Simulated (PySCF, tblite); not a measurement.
**C₆H₁₁NSeSi: geometry, infrared bands and NMR shifts**

Aim: predict the infrared bands and NMR shifts of C₆H₁₁NSeSi (`C[SiH2]C/C=C\C[Se]C#N`).

Computed with tblite 0.8.0 and PySCF 2.14.0, with density-fitted response routines of our own, on a single molecule in the gas phase. Atoms are numbered from 0 throughout.

## (1) Starting geometry

20 atoms, charge 0, multiplicity 1; geometry from: force field or distance geometry start.

Bonds of the start (Å): C0–Si1 1.86, Si1–C2 1.89, C2–C3 1.51, C3–C4 1.35, C4–C5 1.49, C5–Se6 1.96, Se6–C7 1.90, C7–N8 1.15, C0–H9 1.11, C0–H10 1.12, C0–H11 1.11, Si1–H12 1.46, Si1–H13 1.47, C2–H14 1.10, C2–H15 1.12, C3–H16 1.08, C4–H17 1.09, C5–H18 1.12, C5–H19 1.11.

## (2) Geometry optimisation with GFN2-xTB

The job: settings as JSON, then the geometry in Å.

```
{"job": {"kind": "relax", "xc": "GFN2-xTB", "basis": "xTB"}, "charge": 0, "multiplicity": 1}
C     -3.531600     0.664600     0.763600
Si    -2.323300     0.282000    -0.600900
C     -0.633100    -0.082100     0.168700
C      0.378700    -0.391600    -0.902600
C      1.656900    -0.695200    -0.598400
C      2.188500    -0.732700     0.798000
Se     4.092500    -1.186600     0.807400
C      4.586500     0.517300     0.140200
N      4.882500     1.548800    -0.275500
H     -3.624100    -0.201700     1.455000
H     -4.536100     0.876600     0.315500
H     -3.196400     1.552800     1.332100
H     -2.216800     1.429800    -1.489800
H     -2.774100    -0.901700    -1.343200
H     -0.752700    -0.930300     0.860600
H     -0.325500     0.818100     0.750800
H      0.086100    -0.392800    -1.937200
H      2.329500    -0.917900    -1.430100
H      2.052200     0.256900     1.298500
H      1.655000    -1.503700     1.389000
```

Command:

```sh
$ OMP_NUM_THREADS=1 python probes_run.py task.json out
```

This one command runs all jobs of the session in turn.

What it wrote:

```text
step      E/eV     max force
  0    -712.33767    1.824
  1    -712.44700    1.223
  2    -712.50236    0.944
  3    -712.51324    1.666
  4    -712.53175    0.417
  5    -712.53784    0.212
  6    -712.54451    0.156
  7    -712.54931    0.149
  8    -712.55159    0.124
  9    -712.55364    0.110
 10    -712.55541    0.109
 11    -712.55700    0.119
 12    -712.55824    0.091
 13    -712.55921    0.056
 14    -712.55986    0.060
 15    -712.56027    0.050
 16    -712.56060    0.050
 17    -712.56097    0.048
 18    -712.56148    0.053
 19    -712.56209    0.057
 20    -712.56261    0.047
 21    -712.56296    0.035
 22    -712.56325    0.038
 23    -712.56359    0.045
 24    -712.56399    0.054
 25    -712.56433    0.043
 26    -712.56455    0.039
 27    -712.56470    0.034
 28    -712.56483    0.029
 29    -712.56493    0.024
 30    -712.56501    0.020
 31    -712.56506    0.018
 32    -712.56512    0.018
 33    -712.56519    0.024
 34    -712.56526    0.025
 35    -712.56532    0.021
 36    -712.56538    0.017
 37    -712.56544    0.020
 38    -712.56550    0.028
 39    -712.56557    0.032
 40    -712.56566    0.030
 41    -712.56573    0.024
 42    -712.56578    0.017
 43    -712.56581    0.018
 44    -712.56584    0.019
 45    -712.56587    0.021
 46    -712.56592    0.018
 47    -712.56596    0.016
 48    -712.56600    0.017
 49    -712.56606    0.029
 50    -712.56614    0.036
 51    -712.56622    0.028
 52    -712.56629    0.024
 53    -712.56634    0.022
 54    -712.56641    0.031
 55    -712.56653    0.045
 56    -712.56670    0.043
 57    -712.56689    0.035
 58    -712.56708    0.034
 59    -712.56728    0.045
 60    -712.56755    0.065
 61    -712.56790    0.061
 62    -712.56824    0.044
 63    -712.56851    0.036
 64    -712.56873    0.042
 65    -712.56885    0.083
 66    -712.56900    0.038
 67    -712.56909    0.018
 68    -712.56918    0.018
 69    -712.56923    0.025
 70    -712.56936    0.028
 71    -712.56950    0.032
 72    -712.56966    0.033
 73    -712.56982    0.027
 74    -712.57002    0.040
 75    -712.57028    0.044
 76    -712.57062    0.047
 77    -712.57103    0.076
 78    -712.57136    0.069
 79    -712.57151    0.189
 80    -712.57217    0.094
 81    -712.57262    0.047
 82    -712.57352    0.065
 83    -712.57403    0.076
 84    -712.57467    0.096
 85    -712.57579    0.071
 86    -712.57662    0.223
 87    -712.57808    0.122
 88    -712.58035    0.141
 89    -712.58471    0.139
 90    -712.58736    0.256
 91    -712.59417    0.301
 92    -712.60292    0.267
 93    -712.60716    0.426
 94    -712.60678    0.865
 95    -712.61433    0.252
 96    -712.61805    0.161
 97    -712.62075    0.283
 98    -712.62301    0.286
 99    -712.62416    0.249
100    -712.62552    0.076
101    -712.62705    0.076
102    -712.62837    0.101
103    -712.62934    0.088
104    -712.63042    0.083
105    -712.63151    0.104
106    -712.63260    0.128
107    -712.63373    0.111
108    -712.63495    0.117
109    -712.63614    0.103
110    -712.63709    0.116
111    -712.63776    0.110
112    -712.63843    0.074
113    -712.63921    0.144
114    -712.64034    0.079
115    -712.64192    0.087
116    -712.64372    0.107
117    -712.64536    0.182
118    -712.64701    0.169
119    -712.64856    0.168
120    -712.65076    0.098
121    -712.65304    0.105
122    -712.65600    0.149
123    -712.65779    0.117
124    -712.66107    0.110
125    -712.66533    0.183
126    -712.66779    0.158
127    -712.67156    0.165
128    -712.67564    0.125
129    -712.68221    0.150
130    -712.68715    0.158
131    -712.69355    0.160
132    -712.69493    0.400
133    -712.70296    0.279
134    -712.70934    0.254
135    -712.71701    0.306
136    -712.72847    0.298
137    -712.73229    0.193
138    -712.73582    0.207
139    -712.73973    0.108
140    -712.74233    0.114
141    -712.74475    0.122
142    -712.74626    0.114
143    -712.74833    0.120
144    -712.75132    0.116
145    -712.75316    0.122
146    -712.75474    0.094
147    -712.75572    0.126
148    -712.75629    0.057
149    -712.75667    0.037
150    -712.75704    0.038
151    -712.75726    0.035
152    -712.75755    0.029
153    -712.75778    0.034
154    -712.75800    0.054
155    -712.75821    0.055
156    -712.75847    0.068
157    -712.75875    0.043
158    -712.75904    0.037
159    -712.75932    0.037
160    -712.75963    0.046
161    -712.76000    0.056
162    -712.76041    0.050
163    -712.76082    0.049
164    -712.76114    0.051
165    -712.76141    0.045
166    -712.76171    0.045
167    -712.76213    0.044
168    -712.76269    0.065
169    -712.76333    0.064
170    -712.76405    0.061
171    -712.76474    0.062
172    -712.76561    0.075
173    -712.76644    0.141
174    -712.76754    0.090
175    -712.76849    0.078
176    -712.77008    0.085
177    -712.77141    0.169
178    -712.77417    0.131
179    -712.77594    0.403
180    -712.77606    0.172
181    -712.77873    0.145
182    -712.77955    0.218
183    -712.78079    0.256
184    -712.78154    0.176
185    -712.78222    0.230
186    -712.78303    0.074
187    -712.78391    0.149
188    -712.78489    0.112
189    -712.78553    0.111
190    -712.78595    0.073
191    -712.78630    0.131
192    -712.78667    0.047
193    -712.78701    0.085
194    -712.78749    0.054
195    -712.78807    0.072
196    -712.78883    0.051
197    -712.78958    0.141
198    -712.79029    0.129
199    -712.79123    0.082
200    -712.79237    0.262
201    -712.79283    0.077
202    -712.79332    0.123
203    -712.79357    0.183
204    -712.79393    0.083
205    -712.79418    0.075
206    -712.79465    0.088
207    -712.79482    0.049
208    -712.79496    0.098
209    -712.79519    0.046
210    -712.79533    0.027
211    -712.79550    0.029
212    -712.79566    0.061
213    -712.79584    0.065
214    -712.79602    0.028
215    -712.79620    0.061
216    -712.79629    0.021
217    -712.79638    0.036
218    -712.79649    0.028
219    -712.79661    0.023
220    -712.79674    0.046
221    -712.79685    0.020
222    -712.79691    0.111
223    -712.79698    0.031
224    -712.79703    0.022
225    -712.79709    0.022
226    -712.79713    0.026
227    -712.79718    0.030
228    -712.79723    0.027
229    -712.79728    0.017
230    -712.79734    0.017
231    -712.79741    0.039
232    -712.79752    0.053
233    -712.79765    0.062
234    -712.79775    0.045
235    -712.79782    0.029
236    -712.79789    0.017
237    -712.79799    0.019
238    -712.79810    0.025
239    -712.79821    0.022
240    -712.79830    0.033
241    -712.79837    0.044
242    -712.79847    0.044
243    -712.79858    0.034
244    -712.79872    0.024
245    -712.79886    0.022
246    -712.79900    0.026
247    -712.79914    0.030
248    -712.79927    0.043
249    -712.79938    0.024
250    -712.79945    0.031
251    -712.79954    0.063
252    -712.79960    0.061
253    -712.79967    0.055
254    -712.79973    0.034
255    -712.79978    0.029
256    -712.79983    0.015
257    -712.79988    0.033
258    -712.79992    0.024
259    -712.79995    0.013
260    -712.79998    0.021
261    -712.80000    0.018
262    -712.80000    0.014
263    -712.80001    0.008
```

Step by step: (not every step is listed)

| step | energy from step 0 (eV) | largest force (eV/Å) |
| --- | --- | --- |
| 0 | 0.0000 | 1.8238 |
| 1 | -0.1093 | 1.2230 |
| 2 | -0.1647 | 0.9442 |
| 3 | -0.1756 | 1.6665 |
| 4 | -0.1941 | 0.4166 |
| 5 | -0.2002 | 0.2125 |
| 6 | -0.2068 | 0.1555 |
| 7 | -0.2116 | 0.1494 |
| 8 | -0.2139 | 0.1241 |
| 33 | -0.2275 | 0.0243 |
| 58 | -0.2294 | 0.0339 |
| 83 | -0.2364 | 0.0763 |
| 108 | -0.2973 | 0.1166 |
| 133 | -0.3653 | 0.2794 |
| 158 | -0.4214 | 0.0366 |
| 183 | -0.4431 | 0.2557 |
| 208 | -0.4573 | 0.0983 |
| 233 | -0.4600 | 0.0624 |
| 258 | -0.4623 | 0.0237 |
| 259 | -0.4623 | 0.0130 |
| 260 | -0.4623 | 0.0213 |
| 261 | -0.4623 | 0.0182 |
| 262 | -0.4623 | 0.0141 |
| 263 | -0.4623 | 0.0083 |

Distances of close pairs at the start and the end, largest changes first:

| bond | before (Å) | after (Å) | change (Å) |
| --- | --- | --- | --- |
| Se6–C7 | 1.895 | 1.811 | -0.085 |
| C5–Se6 | 1.957 | 2.021 | +0.064 |
| C0–H10 | 1.120 | 1.085 | -0.035 |
| C0–Si1 | 1.862 | 1.896 | +0.033 |
| C5–H18 | 1.117 | 1.088 | -0.029 |
| C2–H15 | 1.115 | 1.089 | -0.026 |
| C0–H9 | 1.112 | 1.086 | -0.026 |
| C2–C3 | 1.506 | 1.480 | -0.026 |

The next job starts from the end point, and lists it.

## (3) Infrared spectrum with GFN2-xTB

The job: settings as JSON, then the geometry in Å.

```
{"job": {"kind": "ir", "xc": "GFN2-xTB", "basis": "xTB"}, "charge": 0, "multiplicity": 1}
C     -2.986071     0.907343     0.879128
Si    -1.894057    -0.097723    -0.300293
C     -0.166788     0.731481    -0.384482
C      0.733267    -0.008624    -1.297034
C      1.557661    -1.004291    -0.976426
C      1.748225    -1.548857     0.382761
Se     3.475946    -0.918821     1.220899
C      3.013530     0.826415     1.358861
N      2.739172     1.936120     1.464858
H     -2.568149     0.939148     1.881470
H     -3.978141     0.472915     0.951464
H     -3.100911     1.933165     0.540479
H     -2.478267    -0.141249    -1.645579
H     -1.731394    -1.473726     0.191902
H      0.255534     0.798745     0.617229
H     -0.283957     1.751345    -0.748987
H      0.664005     0.272368    -2.339529
H      2.163516    -1.462129    -1.747075
H      0.958485    -1.270051     1.077962
H      1.873248    -2.632897     0.374212
```

What it wrote:

```text
mode    cm-1     km/mol
  1      16.6      1.56
  2      31.5      0.11
  3      46.6      0.54
  4      56.1      1.28
  5      98.5      6.22
  6     108.3      0.18
  7     120.8      0.37
  8     165.0      1.51
  9     246.0      1.87
 10     288.7      2.37
 11     347.6      7.49
 12     384.2      2.77
 13     397.8      1.74
 14     446.7     44.43
 15     509.5     10.89
 16     525.3      2.34
 17     558.0      3.76
 18     576.3     13.03
 19     668.2    146.04
 20     698.6     50.68
 21     763.1     60.77
 22     780.7     25.55
 23     791.6    192.24
 24     805.1     75.20
 25     827.1     71.14
 26     845.1    235.73
 27     858.9     49.36
 28     922.1      1.48
 29     976.4     32.23
 30    1076.9     18.16
 31    1087.9      3.50
 32    1154.0     66.13
 33    1164.5     16.32
 34    1194.3     99.59
 35    1273.7      3.53
 36    1354.6     23.35
 37    1373.8     12.20
 38    1418.4      4.92
 39    1475.5      5.55
 40    1481.4      1.47
 41    1486.8      0.50
 42    1681.1     91.24
 43    2203.5    344.48
 44    2234.1    252.76
 45    2278.0    255.28
 46    2965.0     12.88
 47    2991.7     16.41
 48    2995.4     10.42
 49    3004.6     27.45
 50    3036.3     29.74
 51    3038.5     17.81
 52    3049.6     22.01
 53    3053.6     12.03
 54    3068.0     58.50
```

Hardware: 1 thread of AMD EPYC 9B45, shared host.

Which atoms move in the most intense modes:

| cm⁻¹ | km/mol | atoms |
| --- | --- | --- |
| 668 | 146.0 | H12 22 %, H13 20 %, H10 13 %, C0 11 % |
| 792 | 192.2 | H13 40 %, H12 38 %, Si1 12 % |
| 845 | 235.7 | H10 35 %, C0 13 %, Si1 12 % |
| 1194 | 99.6 | H15 41 %, H14 28 %, C2 23 % |
| 1681 | 91.2 | C3 49 %, C4 45 % |
| 2204 | 344.5 | H13 92 % |
| 2234 | 252.8 | H12 92 % |
| 2278 | 255.3 | C7 56 %, N8 44 % |

## (4) Shielding tensors: PBE0/pcSseg-1

Settings changed since step 3:

```diff
@@ -1,2 +1,2 @@
-{"job": {"kind": "ir", "xc": "GFN2-xTB", "basis": "xTB"}, "charge": 0, "multiplicity": 1}
+{"job": {"kind": "nmr", "xc": "PBE0", "basis": "pcSseg-1"}, "charge": 0, "multiplicity": 1}
 C     -2.986071     0.907343     0.879128
```

Level: GIAO PBE0/pcSseg-1 NMR shielding, non-relativistic, gas phase.

What it wrote:

```text
coarse grid: 77136 points
cycle   1  E = -2979.8591344449  dE = -1.027e-01  |g| = 8.961e-01  |ddm| = 4.254e+00
cycle   2  E = -2979.6559188389  dE =  2.032e-01  |g| = 1.193e+00  |ddm| = 1.397e+00
cycle   3  E = -2979.9118626523  dE = -2.559e-01  |g| = 4.661e-01  |ddm| = 1.160e+00
cycle   4  E = -2979.9575571321  dE = -4.569e-02  |g| = 9.510e-02  |ddm| = 3.122e-01
cycle   5  E = -2979.9593787475  dE = -1.822e-03  |g| = 2.061e-02  |ddm| = 1.014e-01
cycle   6  E = -2979.9594927018  dE = -1.140e-04  |g| = 7.481e-03  |ddm| = 3.102e-02
cycle   7  E = -2979.9595072852  dE = -1.458e-05  |g| = 1.641e-03  |ddm| = 7.273e-03
cycle   8  E = -2979.9595077758  dE = -4.906e-07  |g| = 6.629e-04  |ddm| = 1.641e-03
final grid: 162336 points
cycle   9  E = -2979.9596048626  dE =  1.675e-07  |g| = 1.180e-03  |ddm| = 2.307e-03
cycle  10  E = -2979.9596039701  dE =  8.924e-07  |g| = 2.268e-03  |ddm| = 2.592e-03
cycle  11  E = -2979.9596051937  dE = -1.224e-06  |g| = 2.370e-04  |ddm| = 1.675e-03
cycle  12  E = -2979.9596052061  dE = -1.242e-08  |g| = 4.289e-05  |ddm| = 1.756e-04
cycle  13  E = -2979.9596052065  dE = -4.356e-10  |g| = 5.932e-06  |ddm| = 4.259e-05
converged SCF energy = -2979.9596052065

GIAO shielding tensors (ppm)
atom      isotropic    diamagn.    paramagn.     s11        s22        s33       span
  0 C      192.498     253.127     -60.630    188.870    191.143    197.480      8.609
  1 Si     389.865     882.081    -492.216    349.537    384.693    435.365     85.827
  2 C      168.363     257.517     -89.154    143.977    173.784    187.328     43.350
  3 C       42.822     258.441    -215.619    -72.858     42.688    158.635    231.492
  4 C       59.102     256.857    -197.754    -49.527     72.303    154.531    204.059
  5 C      147.388     247.737    -100.349    119.669    147.858    174.637     54.968
  6 Se    1556.106    2995.117   -1439.012   1145.540   1490.750   2032.027    886.487
  7 C       67.489     262.419    -194.930    -48.379    -40.521    291.367    339.746
  8 N      -89.958     336.805    -426.763   -300.841   -235.437    266.403    567.243
  9 H       31.354      32.065      -0.711     26.492     29.862     37.708     11.216
 10 H       31.537      28.026       3.511     26.848     27.879     39.885     13.037
 11 H       31.502      30.364       1.138     26.933     29.126     38.448     11.514
 12 H       27.646      30.831      -3.186     23.999     26.331     32.607      8.608
 13 H       27.747      31.609      -3.862     23.983     27.861     31.397      7.413
 14 H       28.901      37.862      -8.962     22.937     28.935     34.830     11.893
 15 H       29.962      34.282      -4.321     25.952     28.806     35.127      9.175
 16 H       25.334      33.039      -7.705     23.180     24.849     27.974      4.794
 17 H       25.940      32.115      -6.175     23.065     26.535     28.220      5.155
 18 H       27.010      32.782      -5.772     22.168     25.160     33.702     11.534
 19 H       28.914      29.727      -0.814     23.293     26.895     36.554     13.260
```

Run time: 33 s. Hardware: 1 thread of AMD EPYC 9B45, shared host; peak memory 1.1 GiB.

The references, computed at this level on geometries of the same kind, shield at (ppm): ¹H TMS 31.72, ¹³C TMS 186.9, ²⁹Si TMS 349.2, ¹⁵N NH3 267.7, ⁷⁷Se Me2Se 1758. Their shielding less the atom's gives the shift. The references are single molecules in the gas phase, so shifts against H2O, NH3, PH3, H3PO4 or CFCl3 are not on the usual liquid scales and can be off by tens of ppm. Atoms listed in one row are averaged.

| atoms | environment | σ (ppm) | δ (ppm) |
| --- | --- | --- | --- |
| C3 | alkene CH | 42.8 | 144.1 |
| C4 | alkene CH | 59.1 | 127.8 |
| C7 | nitrile carbon | 67.5 | 119.4 |
| C5 | allylic sp3 CH2 bonded to Se | 147.4 | 39.5 |
| C2 | allylic sp3 CH2 bonded to Si | 168.4 | 18.6 |
| C0 | methyl carbon bonded to Si | 192.5 | -5.6 |
| H16 | hydrogen on an alkene CH | 25.33 | 6.38 |
| H17 | hydrogen on an alkene CH | 25.94 | 5.78 |
| H12, H13 | hydrogen on a silicon bonded to 2 C | 27.70 | 4.02 |
| H18, H19 | hydrogen on an allylic sp3 CH2 bonded to Se | 27.96 | 3.76 |
| H14, H15 | hydrogen on an allylic sp3 CH2 bonded to Si | 29.43 | 2.29 |
| H9, H10, H11 | hydrogen on a methyl carbon bonded to Si | 31.46 | 0.25 |
| Si1 | silicon bonded to 2 C, 2 H | 389.9 | -40.7 |
| Se6 | selenium bonded to 2 C | 1556 | 202 |
| N8 | nitrile nitrogen | -90.0 | 357.7 |

Charges from the same density, by scheme (e):

| atoms | Mulliken | IAO | Hirshfeld | ESP fit |
| --- | --- | --- | --- | --- |
| C0 | -0.63 | -0.72 | -0.21 | -0.67 |
| Si1 | 0.64 | 0.78 | 0.35 | 0.63 |
| C2 | -0.49 | -0.54 | -0.16 | -0.20 |
| C3 | -0.15 | -0.11 | -0.03 | -0.15 |
| C4 | -0.13 | -0.19 | -0.07 | -0.32 |
| C5 | -0.27 | -0.34 | -0.07 | -0.29 |
| Se6 | 0.10 | 0.27 | 0.14 | -0.02 |
| C7 | 0.02 | -0.08 | 0.01 | 0.33 |
| N8 | -0.27 | -0.24 | -0.22 | -0.44 |

Mayer bond orders: C0–Si1 0.95, Si1–C2 0.87, C2–C3 1.07, C3–C4 1.88, C4–C5 1.04, C5–Se6 0.97, Se6–C7 1.03, C7–N8 2.92.

## (5) What came out

| quantity | value |
| --- | --- |
| strongest single infrared mode (GFN2-xTB) | 2204 cm⁻¹, 344 km/mol |
| zero-point energy (GFN2-xTB) | 92.9 kcal/mol |
| ¹³C shifts against TMS (PBE0/pcSseg-1) | 144.1, 127.8, 119.4, 39.5, 18.6, -5.6 ppm |
| ¹H shifts against TMS (PBE0/pcSseg-1, means over atoms taken as alike) | 6.38, 5.78, 4.02, 3.76, 2.29, 0.25 ppm |
| ²⁹Si shifts against TMS (PBE0/pcSseg-1) | -40.7 ppm |
| ⁷⁷Se shifts against Me2Se (PBE0/pcSseg-1) | 202 ppm |
| ¹⁵N shifts against NH3 (PBE0/pcSseg-1) | 357.7 ppm |

In words: Over 263 steps the energy fell by 0.462 eV; of the close pairs, Se6–C7 changed most, 1.895 to 1.811 Å. No mode is imaginary among the 54: a minimum at this level. The strongest single mode, at 2204 cm⁻¹, moves mainly H13. GFN2-xTB is a fitted tight-binding method: band positions and strengths are rough. Its intensities can rank the bands wrongly. At PBE0/pcSseg-1: The widest tensor belongs to Se6: span 886 ppm, with a paramagnetic part of -1439 ppm. Spin-orbit coupling is left out, which matters for shieldings and couplings at and beside the heavy atoms.
